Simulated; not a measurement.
# In2GaAs3: properties of a relaxed candidate

Aim: for this structure of In2GaAs3, see whether it has a gap, which orbitals make up the states near it and how charge is shared, tighten the relaxation and test it by its phonons.

Program: an electronic-structure code. Level of theory: DFT PBE, scalar-relativistic, plane waves, PAW. These are calculated values, not measurements.

1 further run of the same task is left out (set aside as unsound or not needed).

## (1) The starting structure

The structure is trigonal, space group P3m1 (No. 156). Conventional cell: a = 4.261 Å, b = 4.261 Å, c = 21.095 Å, α = 90.00°, β = 90.00°, γ = 120.00°. In (site symmetry 3m) is surrounded by 4 As at 2.64 to 2.67 Å. In (site symmetry 3m) has 4 As at 2.64 to 2.69 Å as nearest neighbours. Ga (site symmetry 3m) has 4 As at 2.50 to 2.58 Å as nearest neighbours. Ga (site symmetry 3m) is surrounded by 4 As at 2.51 to 2.58 Å. As (site symmetry 3m) is surrounded by 3 Ga at 2.58 Å and 1 In at 2.69 Å. As (site symmetry 3m) has 1 Ga at 2.50 Å and 3 In at 2.64 Å as nearest neighbours. Only part of the 12 independent sites is listed.

Structure file:

```
In Ga As
1.0
     4.26140    0.00000    0.00000
    -2.13070    3.69048    0.00000
     0.00000    0.00000   21.09478
In Ga As
4 2 6
Direct
  0.33333 0.66667 0.66414
  0.33333 0.66667 0.00860
  0.66667 0.33333 0.49194
  0.66667 0.33333 0.83635
  0.33333 0.66667 0.32797
  0.66667 0.33333 0.17239
  0.33333 0.66667 0.13595
  0.33333 0.66667 0.44656
  0.33333 0.66667 0.79086
  0.66667 0.33333 0.29154
  0.66667 0.33333 0.61869
  0.66667 0.33333 0.96300
```

It is the end of an earlier relaxation with the same method, from a generated guess; it is a trial structure. At a tolerance of 0.05 Å it has space group P3m1 (No. 156); it has 27.65 Å³/atom, an uncorrected energy of -0.24 eV/atom over the elements.

## (2) Electronic structure at the relaxed geometry

The input, input.yaml:

```yaml
crystal:
  lattice:
    - [4.2614027035, 2.89e-08, 0.0]
    - [-2.1307013767, 3.6904829825, 0.0]
    - [0.0, 0.0, 21.0947768]
  atoms:
    - { symbol: In, position: [0.3333333333, 0.6666666667, 0.66414] }
    - { symbol: In, position: [0.3333333333, 0.6666666667, 0.008603] }
    - { symbol: In, position: [0.6666666667, 0.3333333333, 0.491935] }
    - { symbol: In, position: [0.6666666667, 0.3333333333, 0.836354] }
    - { symbol: Ga, position: [0.3333333333, 0.6666666667, 0.327966] }
    - { symbol: Ga, position: [0.6666666667, 0.3333333333, 0.172387] }
    - { symbol: As, position: [0.3333333333, 0.6666666667, 0.135955] }
    - { symbol: As, position: [0.3333333333, 0.6666666667, 0.446559] }
    - { symbol: As, position: [0.3333333333, 0.6666666667, 0.790863] }
    - { symbol: As, position: [0.6666666667, 0.3333333333, 0.291544] }
    - { symbol: As, position: [0.6666666667, 0.3333333333, 0.618687] }
    - { symbol: As, position: [0.6666666667, 0.3333333333, 0.963005] }
basis:
  ecutwfc: 420
kpoints:
  mp_grid: { grid: [12, 12, 2] }
  band_path:
    path:
      - [[0.0, 0.0, 0.0], [0.5, 0.0, 0.0], [0.33333333, 0.33333333, 0.0], [0.0, 0.0, 0.0], [0.0, 0.0, 0.5], [0.5, 0.0, 0.5], [0.33333333, 0.33333333, 0.5], [0.0, 0.0, 0.5]]
      - [[0.5, 0.0, 0.5], [0.5, 0.0, 0.0]]
      - [[0.33333333, 0.33333333, 0.5], [0.33333333, 0.33333333, 0.0]]
    npoints: 10
hamiltonian:
  xc: pbe
scf:
  occupations: { method: gaussian, width: 0.1 }
  n_extra_bands: 30
output:
  forces: true
  stress: true
  eigenvalues: true
  populations: true
  dos: { projected: true, de: 0.02, nscf_kmesh: { grid: [15, 15, 3] } }
  bader: false
  write_density: true
  write_potential: true
  elf: true
  volumetric_format: npy
```

On the command line:

```
$ dft run input.yaml --threads 4 --pin off --max-ram 8192MiB --backend cpu --events-out ev --progress --plain --runs-dir out
```

Standard output:

```text
Warning: RAYON_NUM_THREADS=4 ignored (pool sized by the plan → 4); use --threads N
scf.n_extra_bands = 30 over 84 filled bands (N_el = 168.0): the run solves 114 bands
Engine: dft, x86_64-unknown-linux-gnu
Pseudopotentials: kind: paw
Pseudopotential: In, paw, valence charge 13, recommended cutoff 420 eV (normal), In.paw
Pseudopotential: Ga, paw, valence charge 13, recommended cutoff 420 eV (normal), Ga.paw
Pseudopotential: As, paw, valence charge 15, recommended cutoff 420 eV (normal), As.paw
Functional definition: PBE
  parameter kappa = 0.804
  parameter beta = 0.06672455060314922
  exchange = pbe_x(kappa = kappa, mu = beta*pi^2/3)
  correlation = pbe_c(beta = beta)
Crystal: 12 atoms, lattice volume = 331.750 Å³
Basis set: ecut = 420 eV, 6437 PW (Γ), exchange–correlation on 60×60×288 points (8 copies of the dense FFT grid, shifted against one another)
Bands: 114, of which v1, the nominal top of the filled ones, is band 84 counted from 1 (83 counted from 0)
Symmetry: 6 space group operations
Space group: P3m1 (ITA 156), of the structure as read, at distance tolerance 6.9e-5 Å
k-points: 38 of 288 (time reversal used)
Non-local potential: In, projectors of the file, l = 0: 2, l = 1: 2, l = 2: 2, l = 3: 2
Non-local potential: Ga, projectors of the file, l = 0: 2, l = 1: 2, l = 2: 3, l = 3: 1
Non-local potential: As, projectors of the file, l = 0: 2, l = 1: 2, l = 2: 3, l = 3: 1
PAW form: soft (Blöchl's): semilocal exchange-correlation on the pseudo side does not see the compensation charge
PAW one-centre angular grid: In, 590 points (default); XC on 64 Gauss nodes
PAW one-centre angular grid: Ga, 590 points (default); XC on 64 Gauss nodes
PAW one-centre angular grid: As, 590 points (default); XC on 64 Gauss nodes
Initial density: superposition of atomic densities (neutral atoms: chi_scale 0, normalization atom), corrected by the library's trained network
Initial wavefunctions: pseudopotential atomic-orbital guess
Functional: x = pbe(κ = 0.804, μ = 0.2195149727645171), c = pbe(β = 0.06672455060314922)
SCF iter   1: F=—  HF=-59097.191759 eV  |F-HF|=—  |Δ(HF+E_count)|=         —  Δρ=1.99e-3  dr2=4.90e-2  ethr=1.77e-3  ⟨swp⟩=5.1  Hψ=15718  notcnv=0  defer=369
preconditioner: auto → LDOS  [metal: Δε(μ)=0.060 eV  Ē_g=15.466 eV  σ=0.100 eV  W_gap=0.33  n_scr=82 (ndim 8)  ℏωp=21.2 eV  f_vac=0.111  D(μ)=0.29/eV (n_scr^D=2)  β→1.0]
SCF iter   2: F=—  HF=-59097.221338 eV  |F-HF|=—  |Δ(HF+E_count)|=   2.96e-2  Δρ=3.12e-3  dr2=2.90e-1  ethr=2.92e-5  ⟨swp⟩=2.0  Hψ=7297  notcnv=0  defer=910
SCF iter   3: F=—  HF=-59097.186083 eV  |F-HF|=—  |Δ(HF+E_count)|=   3.53e-2  Δρ=1.24e-3  dr2=8.70e-2  ethr=2.92e-5  ⟨swp⟩=2.0  Hψ=5704  notcnv=0  defer=910
SCF iter   4: F=—  HF=-59097.176074 eV  |F-HF|=—  |Δ(HF+E_count)|=   1.00e-2  Δρ=2.44e-4  dr2=1.91e-3  ethr=2.92e-5  ⟨swp⟩=1.0  Hψ=5016  notcnv=0  defer=422
SCF iter   5: F=—  HF=-59097.175839 eV  |F-HF|=—  |Δ(HF+E_count)|=   2.35e-4  Δρ=9.69e-5  dr2=1.95e-4  ethr=1.13e-6  ⟨swp⟩=2.0  Hψ=5457  notcnv=0  defer=422
SCF iter   6: F=—  HF=-59097.175813 eV  |F-HF|=—  |Δ(HF+E_count)|=   2.59e-5  Δρ=4.44e-5  dr2=2.15e-5  ethr=1.16e-7  ⟨swp⟩=2.0  Hψ=5132  notcnv=0  defer=422
SCF iter   7: F=—  HF=-59097.175661 eV  |F-HF|=—  |Δ(HF+E_count)|=   1.52e-4  Δρ=1.56e-5  dr2=1.16e-6  ethr=1.28e-8  ⟨swp⟩=2.3  Hψ=4817  notcnv=0  defer=422
SCF iter   8: F=—  HF=-59097.175661 eV  |F-HF|=—  |Δ(HF+E_count)|=   7.09e-7  Δρ=6.41e-6  dr2=4.11e-7  ethr=6.92e-10  ⟨swp⟩=2.0  Hψ=5484  notcnv=0  defer=422
SCF iter   9: F=-59097.175661 eV  HF=-59097.175661 eV  |F-HF|=1.56e-8  |Δ(HF+E_count)|=   7.72e-8  Δρ=1.98e-6  dr2=3.71e-8  ethr=5.95e-11  ⟨swp⟩=12.9  Hψ=32617  notcnv=0
SCF 1 converged in 9 iterations: F = -59097.175661 eV  dr2 = 3.71e-8
NSCF: frozen V_eff on 93 k-points
NSCF: frozen V_eff on 73 k-points
SCF converged after 9 iterations
Free energy (F): -59097.175661 eV
Harris-Foulkes:  -59097.175661 eV  (|F-HF|=1.56e-8)
Internal energy: -59097.173883 eV  (E = F + TS)
E sigma→0 (E₀):  -59097.174772 eV
Entropy (-TS):   -0.001778 eV (-0.148 meV/atom)
Fermi energy:    7.270480 eV
--- Per-component energies (eV) ---
  E_band       = -1991.145220
  E_kinetic    = 1817.495293
  E_local      = -21831.726020  (includes V_loc(G=0)·N_el)
  E_nonlocal   = -1704.691833
  E_hartree    = 10680.584568
  E_xc         = -1470.606863
  E_vxc        = -983.389164  (∫ρ·V_xc dr)
  E_paw        = -31612.227303  (= ΣΔE_a)
  E_vpaw       = -650.007569  (= ΣTr[D̂ρ^β])
  E_aug_tail   = -0.000045  (compensation charges beyond the density's cutoff)
  E_ewald      = -14976.001680
  E_smearing   = -0.001778  (= −TS)
  E_closure    = 0.000000  (closes the sum)
  Σ components = -59097.175661   (vs F -59097.175661, Δ=0.00e0)
--- Forces (eV/Å), atoms counted from 1 ---
  atom   1  In     0.00000000     0.00000000    -0.00051130
  atom   2  In     0.00000000     0.00000000    -0.00032609
  atom   3  In    -0.00000000    -0.00000000    -0.00065085
  atom   4  In     0.00000000    -0.00000000    -0.00034360
  atom   5  Ga     0.00000000     0.00000000    -0.00089565
  atom   6  Ga    -0.00000000     0.00000000    -0.00198355
  atom   7  As     0.00000000     0.00000000     0.00052755
  atom   8  As    -0.00000000     0.00000000     0.00122459
  atom   9  As     0.00000000     0.00000000     0.00053457
  atom  10  As     0.00000000     0.00000000     0.00156532
  atom  11  As     0.00000000    -0.00000000     0.00098917
  atom  12  As     0.00000000     0.00000000    -0.00013945
  max |Σ_I F_I| component: 9.29e-6 eV/Å
--- Stress (GPa, compression-positive) ---
       -0.001238      -0.000000      -0.000000
       -0.000000      -0.001238      -0.000000
       -0.000000      -0.000000       0.000201
  P = ⅓ Tr σ = -0.0008 GPa (-0.008 kbar)
--- Band table (eV; the first three rows and the last of 38) ---
  k-point 0: bands = ["-28.0117", "-28.0117", "-28.0007", "-27.9983", "-27.9983", "-27.9697", "-27.9697", "-27.9606", "-27.9582", "-27.9582", "-27.7806", "-27.7766", "-27.7749", "-27.7749", "-27.7708", "-27.7708", "-27.7657", "-27.7657", "-27.7597", "-27.7597", "-27.7514", "-27.7455", "-27.7455", "-27.7342", "-27.7342", "-27.7140", "-27.7076", "-27.7076", "-27.6957", "-27.6957", "-7.6658", "-7.6176", "-7.6176", "-7.6102", "-7.5787", "-7.5787", "-7.5759", "-7.5759", "-7.5330", "-7.5330", "-7.2402", "-7.2040", "-7.1728", "-7.1605", "-7.1605", "-7.1503", "-7.1503", "-7.1254", "-7.1254", "-7.1253", "-7.0858", "-7.0858", "-7.0611", "-7.0611", "-7.0489", "-7.0489", "-7.0227", "-7.0227", "-6.9832", "-6.9832", "-4.6823", "-4.3254", "-4.2903", "-3.6944", "-3.6494", "-3.2230", "1.3444", "2.2978", "2.4016", "4.4107", "4.5240", "5.9512", "5.9512", "6.4099", "6.4099", "6.4838", "6.4838", "6.7215", "6.8598", "6.8598", "6.9965", "6.9976", "6.9976", "7.2566", "7.2566", "7.2728", "8.1272", "8.3492", "8.5311", "8.7180", "10.6157", "10.6157", "11.0359", "11.1272", "11.2202", "11.2202", "11.2828", "11.2828", "11.5535", "11.8824", "11.8824", "12.0669", "12.0669", "12.5117", "12.5117", "13.1978", "13.4223", "14.2668", "14.8499", "14.8954", "14.9945", "14.9945", "15.1353", "15.8121"]
  k-point 1: bands = ["-28.0117", "-28.0117", "-28.0007", "-27.9983", "-27.9983", "-27.9697", "-27.9697", "-27.9606", "-27.9582", "-27.9582", "-27.7806", "-27.7766", "-27.7749", "-27.7749", "-27.7708", "-27.7708", "-27.7657", "-27.7657", "-27.7597", "-27.7597", "-27.7514", "-27.7455", "-27.7455", "-27.7342", "-27.7342", "-27.7140", "-27.7076", "-27.7076", "-27.6957", "-27.6957", "-7.6658", "-7.6176", "-7.6176", "-7.6102", "-7.5787", "-7.5787", "-7.5759", "-7.5759", "-7.5330", "-7.5330", "-7.2402", "-7.2041", "-7.1728", "-7.1605", "-7.1605", "-7.1503", "-7.1503", "-7.1254", "-7.1254", "-7.1253", "-7.0858", "-7.0858", "-7.0611", "-7.0611", "-7.0489", "-7.0489", "-7.0227", "-7.0227", "-6.9832", "-6.9832", "-4.6724", "-4.4341", "-4.0409", "-4.0056", "-3.3605", "-3.3524", "1.5155", "1.7403", "3.3291", "3.3316", "5.5782", "5.7682", "5.9526", "5.9526", "6.3609", "6.3609", "6.5994", "6.5994", "6.7249", "6.7249", "7.1042", "7.1042", "7.2169", "7.2169", "7.2597", "7.6749", "8.0686", "8.2888", "8.4881", "8.6206", "10.6209", "10.6209", "10.9040", "11.1192", "11.1192", "11.1852", "11.4984", "11.4984", "11.6434", "11.6434", "12.1079", "12.2699", "12.2699", "12.2732", "12.4262", "12.4262", "14.0953", "14.3363", "14.6125", "14.8608", "15.1295", "15.1295", "15.3214", "15.3214"]
  k-point 2: bands = ["-28.0117", "-28.0117", "-28.0007", "-27.9983", "-27.9983", "-27.9697", "-27.9696", "-27.9605", "-27.9582", "-27.9582", "-27.7806", "-27.7766", "-27.7749", "-27.7749", "-27.7708", "-27.7708", "-27.7657", "-27.7656", "-27.7597", "-27.7597", "-27.7514", "-27.7455", "-27.7455", "-27.7342", "-27.7342", "-27.7139", "-27.7076", "-27.7076", "-27.6957", "-27.6957", "-7.6659", "-7.6215", "-7.6165", "-7.6076", "-7.5788", "-7.5783", "-7.5771", "-7.5752", "-7.5336", "-7.5330", "-7.2452", "-7.2090", "-7.1784", "-7.1629", "-7.1577", "-7.1487", "-7.1473", "-7.1303", "-7.1224", "-7.1185", "-7.0850", "-7.0828", "-7.0627", "-7.0609", "-7.0505", "-7.0485", "-7.0243", "-7.0223", "-6.9847", "-6.9829", "-4.6244", "-4.2658", "-4.2320", "-3.6438", "-3.5993", "-3.1794", "1.3656", "2.2895", "2.3990", "4.2604", "4.3867", "5.3993", "5.7977", "5.8392", "5.9512", "6.0829", "6.3019", "6.3677", "6.5200", "6.6220", "6.7654", "6.9045", "6.9700", "7.1781", "7.8056", "7.8846", "8.5816", "8.8591", "8.9904", "9.0626", "10.4712", "10.7714", "10.8323", "10.8819", "11.2756", "11.3954", "11.4167", "11.4337", "11.5688", "11.8328", "11.8901", "12.0878", "12.2736", "12.3955", "12.7332", "13.2661", "13.4720", "14.3122", "14.6571", "14.8647", "14.8681", "15.0478", "15.0683", "15.6730"]
  k-point 37: bands = ["-28.0115", "-28.0114", "-28.0004", "-27.9984", "-27.9984", "-27.9694", "-27.9693", "-27.9602", "-27.9583", "-27.9583", "-27.7804", "-27.7764", "-27.7751", "-27.7749", "-27.7709", "-27.7708", "-27.7655", "-27.7654", "-27.7595", "-27.7594", "-27.7511", "-27.7456", "-27.7455", "-27.7340", "-27.7339", "-27.7137", "-27.7078", "-27.7076", "-27.6955", "-27.6954", "-7.6715", "-7.6423", "-7.6192", "-7.6052", "-7.5824", "-7.5789", "-7.5695", "-7.5621", "-7.5371", "-7.5354", "-7.3016", "-7.2782", "-7.2695", "-7.2408", "-7.1370", "-7.1182", "-7.1146", "-7.1019", "-7.0949", "-7.0731", "-7.0650", "-7.0634", "-7.0627", "-7.0542", "-7.0533", "-7.0512", "-7.0277", "-7.0245", "-6.9887", "-6.9867", "-3.0929", "-2.9312", "-2.8401", "-2.7000", "-2.6752", "-2.6397", "1.0462", "1.0662", "1.7066", "1.7228", "1.8187", "1.8443", "3.3938", "3.6392", "4.0617", "4.1040", "4.7831", "4.8177", "4.8224", "4.8525", "4.9729", "4.9922", "5.7332", "5.7479", "9.1926", "9.1937", "9.9335", "10.0480", "10.5505", "10.5521", "10.6814", "10.7027", "11.7676", "11.8122", "12.2849", "12.3404", "12.7658", "12.9424", "12.9923", "13.0310", "13.3929", "13.5528", "13.6826", "13.6917", "14.2206", "14.2822", "14.3675", "14.3909", "14.7899", "14.8605", "15.2896", "15.4225", "15.5485", "15.7207"]
--- Löwdin populations: 12 sites ---
  site symbol       q [e]
     0     In     12.7034
     1     In     12.7143
     2     In     12.7076
     3     In     12.7030
     4     Ga     12.9184
     5     Ga     12.9224
     6     As     15.0912
     7     As     15.2033
     8     As     15.2595
     9     As     15.0324
    10     As     15.2584
    11     As     15.2605
  spilling = 0.001344 (of n_electrons = 168.000000)
```

It took 2.3 min on 4 threads of Intel Xeon Platinum 8375C at 2.90GHz (Ice Lake), shared host; peak memory 2.8 GiB.

By site:

```tsv
atom	Löwdin electrons
In1	12.70
In2	12.71
In3	12.71
In4	12.70
Ga5	12.92
Ga6	12.92
As7	15.09
As8	15.20
As9	15.26
As10	15.03
As11	15.26
As12	15.26
```

The Löwdin counts miss 0.23 of the 168 electrons, which the atomic orbitals do not span, so they are no charges.

bands.tsv at the labelled points (eV, zero at the Fermi level; the bands nearest the Fermi level):

```tsv
point	band 81	band 82	band 83	band 84	band 85	band 86	band 87	band 88
Γ	-0.27	-0.27	-0.27	-0.01	-0.01	0.00	0.86	1.08
M	-1.54	-1.50	-1.37	-1.02	0.94	0.96	1.22	1.62
K	-1.92	-1.87	-1.81	-1.75	2.36	2.37	2.41	2.43
Γ	-0.27	-0.27	-0.27	-0.01	-0.01	0.00	0.86	1.08
A	-0.17	-0.17	-0.05	-0.05	-0.01	0.40	0.80	1.02
L	-1.74	-1.72	-1.19	-1.09	1.01	1.17	1.40	1.46
H	-2.30	-2.28	-1.54	-1.52	1.92	1.92	2.66	2.78
A	-0.17	-0.17	-0.05	-0.05	-0.01	0.40	0.80	1.02
L	-1.74	-1.72	-1.19	-1.09	1.01	1.17	1.40	1.46
M	-1.54	-1.50	-1.37	-1.02	0.94	0.96	1.22	1.62
H	-2.30	-2.28	-1.54	-1.52	1.92	1.92	2.66	2.78
K	-1.92	-1.87	-1.81	-1.75	2.36	2.37	2.41	2.43
```

Counts of states by energy window (eV from the Fermi level), total and by projection:

```csv
from,to,total,In 5s,In 5p,Ga 4s,Ga 4p,As 4s,As 4p
-8,-7,0.00,0.00,0.00,0.00,0.00,0.00,0.00
-7,-6,1.91,0.11,0.02,0.88,0.06,0.05,0.77
-6,-5,6.20,2.15,0.26,0.61,0.10,0.29,2.74
-5,-4,2.40,0.69,0.11,0.19,0.04,0.28,1.06
-4,-3,4.13,0.29,0.71,0.11,0.55,0.18,2.24
-3,-2,8.10,0.21,1.60,0.09,0.95,0.13,5.04
-2,-1,10.59,0.12,1.88,0.04,0.86,0.07,7.49
-1,0,2.66,0.01,0.36,0.00,0.10,0.01,2.13
0,1,0.30,0.02,0.02,0.06,0.05,0.04,0.11
1,2,6.03,0.95,1.12,0.62,0.72,0.78,1.56
2,3,5.21,0.97,1.12,0.29,0.42,0.48,1.58
3,4,8.43,0.63,2.65,0.20,1.43,0.38,2.09
4,5,9.20,0.36,3.25,0.13,1.72,0.32,2.05
5,6,7.45,0.18,2.67,0.06,1.13,0.25,1.58
```

A further 132 or so states lie below the table's range.

Density in a lattice plane of the grid's cell (edges 4.26 and 21.09 Å, at 0.333 of the third edge), which holds In and Ga and As.

Values in e/Å³, 12 rows by 6 columns:
```
 0.07  0.02  0.07  0.30  0.61  0.30
 0.18  0.13  0.19  1.90 11.58  2.02
 0.08  0.11  0.08  0.04  0.04  0.04
 0.16  0.20  0.17  0.27  0.43  0.27
 0.09  0.03  0.09  0.43  1.33  0.44
 0.15  0.09  0.15  1.80 10.84  1.91
 0.10  0.14  0.10  0.07  0.06  0.07
 0.15  0.14  0.15  0.34  0.67  0.34
 0.07  0.03  0.08  0.35  0.85  0.36
 0.18  0.16  0.19  0.93 35.53  1.07
 0.06  0.08  0.06  0.03  0.02  0.03
 0.19  0.20  0.20  0.43  0.96  0.43
```
Columns run along the first of these edges and rows up along the second, over one cell in 6 and 12 even steps from the bottom left corner. Atoms in the plane (fractional): In at (0.67, 0.49), In at (0.67, 0.84), Ga at (0.67, 0.17), As at (0.67, 0.29), As at (0.67, 0.62), As at (0.67, 0.96).

ELF in the same plane.

Ten even steps from ' ' (0.00) to '@' (0.72):
```
##..##%%::%%
::  ::**##**
--------  --
##%%##------
==**==..  ..
::::::::::::
**::**@@##@@
**..**%%--%%
..  ..++++++
======--  ::
##%%##------
::++::      
------####**
%%--%%%%::%%
--  --@@@@@@
--::----::--
%%%%%%--..--
==**==::::::
::::::......
++::++@@%%@@
```
Columns run along the first of these edges and rows up along the second, over one cell in 6 and 20 even steps from the bottom left corner. Atoms in the plane (fractional): In at (0.67, 0.49), In at (0.67, 0.84), Ga at (0.67, 0.17), As at (0.67, 0.29), As at (0.67, 0.62), As at (0.67, 0.96).

Both are smooth fields of the valence electrons: close to the nuclei they are not physical.

Outside the cores ELF peaks at 0.79 on the As–Ga line, 1.2 Å from As; 0.76 on the As–In line, 1.1 Å from As.

(Part 1 of 3 ends here.)
